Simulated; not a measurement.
## Molecular dynamics of Rb4Be8B4O12F7

input.yaml

```yaml
accuracy: low
crystal:
  lattice:
    - [-4.561805, -2.63376, 6.957866]
    - [4.561805, -2.63376, 6.957866]
    - [0.0, 5.267519, 6.957866]
  atoms:
    - { symbol: Rb, position: [0.0, 0.0, 0.0] }
    - { symbol: Be, position: [0.194444, 0.194444, 0.194444] }
    - { symbol: Be, position: [0.805556, 0.805556, 0.805556] }
    - { symbol: B, position: [0.5, 0.5, 0.5] }
    - { symbol: O, position: [0.5, 0.654374, 0.345626] }
    - { symbol: O, position: [0.654374, 0.345626, 0.5] }
    - { symbol: O, position: [0.345626, 0.5, 0.654374] }
    - { symbol: F, position: [0.270062, 0.270062, 0.270062] }
    - { symbol: F, position: [0.729938, 0.729938, 0.729938] }
    - { symbol: Rb, position: [0.5, 0.5, 0.0] }
    - { symbol: Be, position: [0.694444, 0.694444, 0.194444] }
    - { symbol: Be, position: [0.305556, 0.305556, 0.805556] }
    - { symbol: B, position: [0.0, 0.0, 0.5] }
    - { symbol: O, position: [0.0, 0.154374, 0.345626] }
    - { symbol: O, position: [0.154374, 0.845626, 0.5] }
    - { symbol: O, position: [0.845626, 0.0, 0.654374] }
    - { symbol: F, position: [0.229938, 0.229938, 0.729938] }
    - { symbol: Rb, position: [0.5, 0.0, 0.5] }
    - { symbol: Be, position: [0.694444, 0.194444, 0.694444] }
    - { symbol: Be, position: [0.305556, 0.805556, 0.305556] }
    - { symbol: B, position: [0.0, 0.5, 0.0] }
    - { symbol: O, position: [0.0, 0.654374, 0.845626] }
    - { symbol: O, position: [0.154374, 0.345626, 0.0] }
    - { symbol: O, position: [0.845626, 0.5, 0.154374] }
    - { symbol: F, position: [0.770062, 0.270062, 0.770062] }
    - { symbol: F, position: [0.229938, 0.729938, 0.229938] }
    - { symbol: Rb, position: [0.0, 0.5, 0.5] }
    - { symbol: Be, position: [0.194444, 0.694444, 0.694444] }
    - { symbol: Be, position: [0.805556, 0.305556, 0.305556] }
    - { symbol: B, position: [0.5, 0.0, 0.0] }
    - { symbol: O, position: [0.5, 0.154374, 0.845626] }
    - { symbol: O, position: [0.654374, 0.845626, 0.0] }
    - { symbol: O, position: [0.345626, 0.0, 0.154374] }
    - { symbol: F, position: [0.270062, 0.770062, 0.770062] }
    - { symbol: F, position: [0.729938, 0.229938, 0.229938] }
basis:
  ecutwfc: 420.0
kpoints:
  mp_grid: { grid: [1, 1, 1] }
hamiltonian:
  xc: pbe
scf:
  occupations: { method: fermi_dirac, width: 0.05 }
  lower_state_search: "off"
md:
  timestep: 1
  n_steps: 70
  ensemble: nvt_nose_hoover
  temperature: 900.0
  initial_velocities: maxwell_boltzmann
  seed: 835110
  nose_hoover: { tau: 50.0, chain_length: 3 }
```

Command:

```bash
$ dft run input.yaml --threads 1 --pin off --max-ram 3072MiB --backend cpu --events-out ev --progress --plain --runs-dir out
```

It starts from an unrelaxed structure (largest force component 1.52 eV/Å).

Output, in part (step lines):

```
md step     0: t =     0.00 fs  T =   900.0 K  F+E_penalty+E_count = -26948.60046405 eV  E_kin = 3.955356 eV  conserved = -26944.64510808 eV  (22 SCF iters)
md step     1: t =     1.00 fs  T =   901.3 K  F+E_penalty+E_count = -26948.60599735 eV  E_kin = 3.961087 eV  conserved = -26944.64490952 eV  (16 SCF iters)
md step     2: t =     2.00 fs  T =   886.9 K  F+E_penalty+E_count = -26948.54184008 eV  E_kin = 3.897580 eV  conserved = -26944.64426144 eV  (16 SCF iters)
md step     3: t =     3.00 fs  T =   859.0 K  F+E_penalty+E_count = -26948.41851163 eV  E_kin = 3.775345 eV  conserved = -26944.64322014 eV  (16 SCF iters)
md step     4: t =     4.00 fs  T =   821.7 K  F+E_penalty+E_count = -26948.25277898 eV  E_kin = 3.611103 eV  conserved = -26944.64191679 eV  (16 SCF iters)
md step     5: t =     5.00 fs  T =   779.4 K  F+E_penalty+E_count = -26948.06541234 eV  E_kin = 3.425514 eV  conserved = -26944.64056450 eV  (5 SCF iters)
md step     6: t =     6.00 fs  T =   737.2 K  F+E_penalty+E_count = -26947.87774167 eV  E_kin = 3.239748 eV  conserved = -26944.63941954 eV  (4 SCF iters)
md step     7: t =     7.00 fs  T =   698.9 K  F+E_penalty+E_count = -26947.70765013 eV  E_kin = 3.071553 eV  conserved = -26944.63870035 eV  (4 SCF iters)
md step     8: t =     8.00 fs  T =   667.1 K  F+E_penalty+E_count = -26947.56625255 eV  E_kin = 2.932011 eV  conserved = -26944.63850156 eV  (5 SCF iters)
md step     9: t =     9.00 fs  T =   642.6 K  F+E_penalty+E_count = -26947.45650391 eV  E_kin = 2.824195 eV  conserved = -26944.63875839 eV  (7 SCF iters)
md step    10: t =    10.00 fs  T =   624.4 K  F+E_penalty+E_count = -26947.37421623 eV  E_kin = 2.744140 eV  conserved = -26944.63928798 eV  (14 SCF iters)
md step    11: t =    11.00 fs  T =   610.6 K  F+E_penalty+E_count = -26947.31088977 eV  E_kin = 2.683596 eV  conserved = -26944.63987341 eV  (5 SCF iters)
md step    12: t =    12.00 fs  T =   599.2 K  F+E_penalty+E_count = -26947.25708902 eV  E_kin = 2.633326 eV  conserved = -26944.64034123 eV  (6 SCF iters)
md step    13: t =    13.00 fs  T =   588.4 K  F+E_penalty+E_count = -26947.20517415 eV  E_kin = 2.585794 eV  conserved = -26944.64060197 eV  (4 SCF iters)
md step    14: t =    14.00 fs  T =   577.2 K  F+E_penalty+E_count = -26947.15076638 eV  E_kin = 2.536631 eV  conserved = -26944.64064811 eV  (6 SCF iters)
md step    15: t =    15.00 fs  T =   565.4 K  F+E_penalty+E_count = -26947.09294290 eV  E_kin = 2.484868 eV  conserved = -26944.64052594 eV  (5 SCF iters)
md step    16: t =    16.00 fs  T =   553.4 K  F+E_penalty+E_count = -26947.03354114 eV  E_kin = 2.432267 eV  conserved = -26944.64030543 eV  (5 SCF iters)
md step    17: t =    17.00 fs  T =   542.1 K  F+E_penalty+E_count = -26946.97604023 eV  E_kin = 2.382239 eV  conserved = -26944.64005783 eV  (5 SCF iters)
md step    18: t =    18.00 fs  T =   532.1 K  F+E_penalty+E_count = -26946.92439227 eV  E_kin = 2.338686 eV  conserved = -26944.63984447 eV  (6 SCF iters)
md step    19: t =    19.00 fs  T =   524.5 K  F+E_penalty+E_count = -26946.88199460 eV  E_kin = 2.304982 eV  conserved = -26944.63971420 eV  (5 SCF iters)
md step    20: t =    20.00 fs  T =   519.5 K  F+E_penalty+E_count = -26946.85084448 eV  E_kin = 2.283122 eV  conserved = -26944.63970697 eV  (12 SCF iters)
md step    21: t =    21.00 fs  T =   517.2 K  F+E_penalty+E_count = -26946.83086373 eV  E_kin = 2.273050 eV  conserved = -26944.63984935 eV  (6 SCF iters)
md step    22: t =    22.00 fs  T =   517.0 K  F+E_penalty+E_count = -26946.81947689 eV  E_kin = 2.272241 eV  conserved = -26944.64013769 eV  (4 SCF iters)
md step    23: t =    23.00 fs  T =   517.8 K  F+E_penalty+E_count = -26946.81169616 eV  E_kin = 2.275795 eV  conserved = -26944.64052062 eV  (5 SCF iters)
md step    24: t =    24.00 fs  T =   518.2 K  F+E_penalty+E_count = -26946.80100273 eV  E_kin = 2.277306 eV  conserved = -26944.64089257 eV  (6 SCF iters)
md step    25: t =    25.00 fs  T =   516.6 K  F+E_penalty+E_count = -26946.78105546 eV  E_kin = 2.270541 eV  conserved = -26944.64111872 eV  (6 SCF iters)
md step    26: t =    26.00 fs  T =   512.3 K  F+E_penalty+E_count = -26946.74781005 eV  E_kin = 2.251506 eV  conserved = -26944.64108443 eV  (6 SCF iters)
md step    27: t =    27.00 fs  T =   505.2 K  F+E_penalty+E_count = -26946.70128427 eV  E_kin = 2.220174 eV  conserved = -26944.64074580 eV  (6 SCF iters)
md step    28: t =    28.00 fs  T =   496.3 K  F+E_penalty+E_count = -26946.64624733 eV  E_kin = 2.181185 eV  conserved = -26944.64015315 eV  (5 SCF iters)
md step    29: t =    29.00 fs  T =   487.7 K  F+E_penalty+E_count = -26946.59148881 eV  E_kin = 2.143151 eV  conserved = -26944.63943847 eV  (4 SCF iters)
md step    30: t =    30.00 fs  T =   481.6 K  F+E_penalty+E_count = -26946.54780938 eV  E_kin = 2.116720 eV  conserved = -26944.63877831 eV  (11 SCF iters)
md step    31: t =    31.00 fs  T =   480.5 K  F+E_penalty+E_count = -26946.52527562 eV  E_kin = 2.111891 eV  conserved = -26944.63834462 eV  (5 SCF iters)
md step    32: t =    32.00 fs  T =   485.9 K  F+E_penalty+E_count = -26946.53051927 eV  E_kin = 2.135360 eV  conserved = -26944.63825347 eV  (5 SCF iters)
md step    33: t =    33.00 fs  T =   498.0 K  F+E_penalty+E_count = -26946.56487488 eV  E_kin = 2.188665 eV  conserved = -26944.63852930 eV  (6 SCF iters)
md step    34: t =    34.00 fs  T =   516.0 K  F+E_penalty+E_count = -26946.62391805 eV  E_kin = 2.267680 eV  conserved = -26944.63909995 eV  (5 SCF iters)
md step    35: t =    35.00 fs  T =   537.8 K  F+E_penalty+E_count = -26946.69849534 eV  E_kin = 2.363558 eV  conserved = -26944.63982559 eV  (4 SCF iters)
md step    36: t =    36.00 fs  T =   560.8 K  F+E_penalty+E_count = -26946.77683360 eV  E_kin = 2.464747 eV  conserved = -26944.64054903 eV  (5 SCF iters)
md step    37: t =    37.00 fs  T =   582.4 K  F+E_penalty+E_count = -26946.84700871 eV  E_kin = 2.559391 eV  conserved = -26944.64113767 eV  (6 SCF iters)
md step    38: t =    38.00 fs  T =   600.1 K  F+E_penalty+E_count = -26946.89908049 eV  E_kin = 2.637442 eV  conserved = -26944.64150974 eV  (5 SCF iters)
md step    39: t =    39.00 fs  T =   612.6 K  F+E_penalty+E_count = -26946.92648133 eV  E_kin = 2.692070 eV  conserved = -26944.64163871 eV  (5 SCF iters)
md step    40: t =    40.00 fs  T =   619.0 K  F+E_penalty+E_count = -26946.92659144 eV  E_kin = 2.720300 eV  conserved = -26944.64153532 eV  (12 SCF iters)
md step    41: t =    41.00 fs  T =   619.6 K  F+E_penalty+E_count = -26946.90065883 eV  E_kin = 2.722989 eV  conserved = -26944.64123377 eV  (5 SCF iters)
md step    42: t =    42.00 fs  T =   615.4 K  F+E_penalty+E_count = -26946.85329823 eV  E_kin = 2.704382 eV  conserved = -26944.64078250 eV  (4 SCF iters)
md step    43: t =    43.00 fs  T =   607.9 K  F+E_penalty+E_count = -26946.79175086 eV  E_kin = 2.671414 eV  conserved = -26944.64023461 eV  (5 SCF iters)
md step    44: t =    44.00 fs  T =   599.1 K  F+E_penalty+E_count = -26946.72497910 eV  E_kin = 2.632822 eV  conserved = -26944.63965278 eV  (5 SCF iters)
md step    45: t =    45.00 fs  T =   591.2 K  F+E_penalty+E_count = -26946.66255071 eV  E_kin = 2.598029 eV  conserved = -26944.63912116 eV  (6 SCF iters)
md step    46: t =    46.00 fs  T =   586.1 K  F+E_penalty+E_count = -26946.61319553 eV  E_kin = 2.575691 eV  conserved = -26944.63874890 eV  (4 SCF iters)
md step    47: t =    47.00 fs  T =   585.2 K  F+E_penalty+E_count = -26946.58303013 eV  E_kin = 2.571919 eV  conserved = -26944.63864968 eV  (4 SCF iters)
md step    48: t =    48.00 fs  T =   589.0 K  F+E_penalty+E_count = -26946.57376894 eV  E_kin = 2.588497 eV  conserved = -26944.63889197 eV  (5 SCF iters)
md step    49: t =    49.00 fs  T =   596.6 K  F+E_penalty+E_count = -26946.58162723 eV  E_kin = 2.621783 eV  conserved = -26944.63945180 eV  (5 SCF iters)
md step    50: t =    50.00 fs  T =   606.0 K  F+E_penalty+E_count = -26946.59770210 eV  E_kin = 2.663059 eV  conserved = -26944.64019111 eV  (12 SCF iters)
md step    51: t =    51.00 fs  T =   614.5 K  F+E_penalty+E_count = -26946.61014445 eV  E_kin = 2.700644 eV  conserved = -26944.64088769 eV  (6 SCF iters)
md step    52: t =    52.00 fs  T =   619.6 K  F+E_penalty+E_count = -26946.60757910 eV  E_kin = 2.723228 eV  conserved = -26944.64131928 eV  (5 SCF iters)
md step    53: t =    53.00 fs  T =   619.7 K  F+E_penalty+E_count = -26946.58256960 eV  E_kin = 2.723290 eV  conserved = -26944.64134668 eV  (4 SCF iters)
md step    54: t =    54.00 fs  T =   614.2 K  F+E_penalty+E_count = -26946.53388343 eV  E_kin = 2.699385 eV  conserved = -26944.64095301 eV  (5 SCF iters)
md step    55: t =    55.00 fs  T =   604.5 K  F+E_penalty+E_count = -26946.46685356 eV  E_kin = 2.656564 eV  conserved = -26944.64024042 eV  (5 SCF iters)
md step    56: t =    56.00 fs  T =   592.7 K  F+E_penalty+E_count = -26946.39185429 eV  E_kin = 2.604932 eV  conserved = -26944.63939400 eV  (6 SCF iters)
md step    57: t =    57.00 fs  T =   581.8 K  F+E_penalty+E_count = -26946.32145917 eV  E_kin = 2.556879 eV  conserved = -26944.63862513 eV  (4 SCF iters)
md step    58: t =    58.00 fs  T =   574.3 K  F+E_penalty+E_count = -26946.26711937 eV  E_kin = 2.523797 eV  conserved = -26944.63811997 eV  (6 SCF iters)
md step    59: t =    59.00 fs  T =   571.8 K  F+E_penalty+E_count = -26946.23623016 eV  E_kin = 2.513159 eV  conserved = -26944.63799420 eV  (5 SCF iters)
md step    60: t =    60.00 fs  T =   574.9 K  F+E_penalty+E_count = -26946.23027836 eV  E_kin = 2.526645 eV  conserved = -26944.63826617 eV  (13 SCF iters)
md step    61: t =    61.00 fs  T =   582.4 K  F+E_penalty+E_count = -26946.24446804 eV  E_kin = 2.559714 eV  conserved = -26944.63886136 eV  (5 SCF iters)
md step    62: t =    62.00 fs  T =   592.2 K  F+E_penalty+E_count = -26946.26884815 eV  E_kin = 2.602676 eV  conserved = -26944.63963166 eV  (5 SCF iters)
md step    63: t =    63.00 fs  T =   601.4 K  F+E_penalty+E_count = -26946.29061684 eV  E_kin = 2.642935 eV  conserved = -26944.64039286 eV  (4 SCF iters)
md step    64: t =    64.00 fs  T =   607.0 K  F+E_penalty+E_count = -26946.29699744 eV  E_kin = 2.667821 eV  conserved = -26944.64097369 eV  (4 SCF iters)
md step    65: t =    65.00 fs  T =   606.9 K  F+E_penalty+E_count = -26946.27796011 eV  E_kin = 2.667294 eV  conserved = -26944.64125431 eV  (5 SCF iters)
md step    66: t =    66.00 fs  T =   599.8 K  F+E_penalty+E_count = -26946.22815734 eV  E_kin = 2.635893 eV  conserved = -26944.64118899 eV  (5 SCF iters)
md step    67: t =    67.00 fs  T =   585.6 K  F+E_penalty+E_count = -26946.14774976 eV  E_kin = 2.573604 eV  conserved = -26944.64079881 eV  (4 SCF iters)
md step    68: t =    68.00 fs  T =   565.6 K  F+E_penalty+E_count = -26946.04218419 eV  E_kin = 2.485700 eV  conserved = -26944.64014527 eV  (4 SCF iters)
md step    69: t =    69.00 fs  T =   542.0 K  F+E_penalty+E_count = -26945.92124862 eV  E_kin = 2.381831 eV  conserved = -26944.63931165 eV  (5 SCF iters)
md step    70: t =    70.00 fs  T =   517.6 K  F+E_penalty+E_count = -26945.79774221 eV  E_kin = 2.274722 eV  conserved = -26944.63839539 eV  (13 SCF iters)
```

The run went to its last step. The conserved energy stayed within 0.2 meV per atom of its start (net change 0.19 meV per atom), so the integration is sound. The mean temperature of the second half is 34 % below the set value. A run of 0.07 ps of so small a system gives no equilibrium averages. Limits of this set-up: coarse k mesh, odd electron count without spin, low accuracy level.

Mean squared displacements from the first frame to the last, about the centre of mass: Rb 0.11 Å², Be 0.04 Å², B 0.08 Å², O 0.09 Å², F 0.18 Å².

Last frame:

```xyz
35
Lattice="-4.5618 -2.6338 6.9579 4.5618 -2.6338 6.9579 0.0000 5.2675 6.9579" Properties=species:S:1:pos:R:3
Rb -0.216 -0.021 -0.013
Be -0.005 0.126 4.122
Be -0.056 0.103 16.898
B -0.161 0.030 10.105
O 0.654 -1.155 10.036
O -1.510 -0.007 10.073
O 0.541 1.149 10.373
F -0.111 0.104 5.650
F -0.244 0.318 15.454
Rb 0.278 -2.307 6.841
Be 0.058 -2.467 10.681
Be -0.030 2.625 9.957
B -0.079 2.786 3.477
O 0.689 1.536 3.672
O 3.095 -0.039 10.485
O -3.876 1.248 10.161
F 0.329 2.819 8.449
Rb -2.045 1.127 6.994
Be -2.341 1.301 10.756
Be 2.337 -1.403 9.864
B 2.380 -1.324 3.838
O 3.092 2.771 10.849
O 0.958 -1.218 3.874
O -1.438 -2.726 10.851
F -2.287 1.162 12.370
F 2.556 -1.389 8.334
Rb 1.970 1.248 6.827
Be 2.235 1.273 10.979
Be -2.390 -1.327 10.026
B -2.196 -1.374 3.558
O -1.604 2.653 10.676
O 0.957 -3.892 10.431
O -1.560 -0.125 3.516
F 2.112 1.088 12.540
F -2.172 -2.020 8.621
```

Run time: 4.6 min on 1 thread of Arm Neoverse V2, with other jobs on the host, peak memory 0.6 GiB.
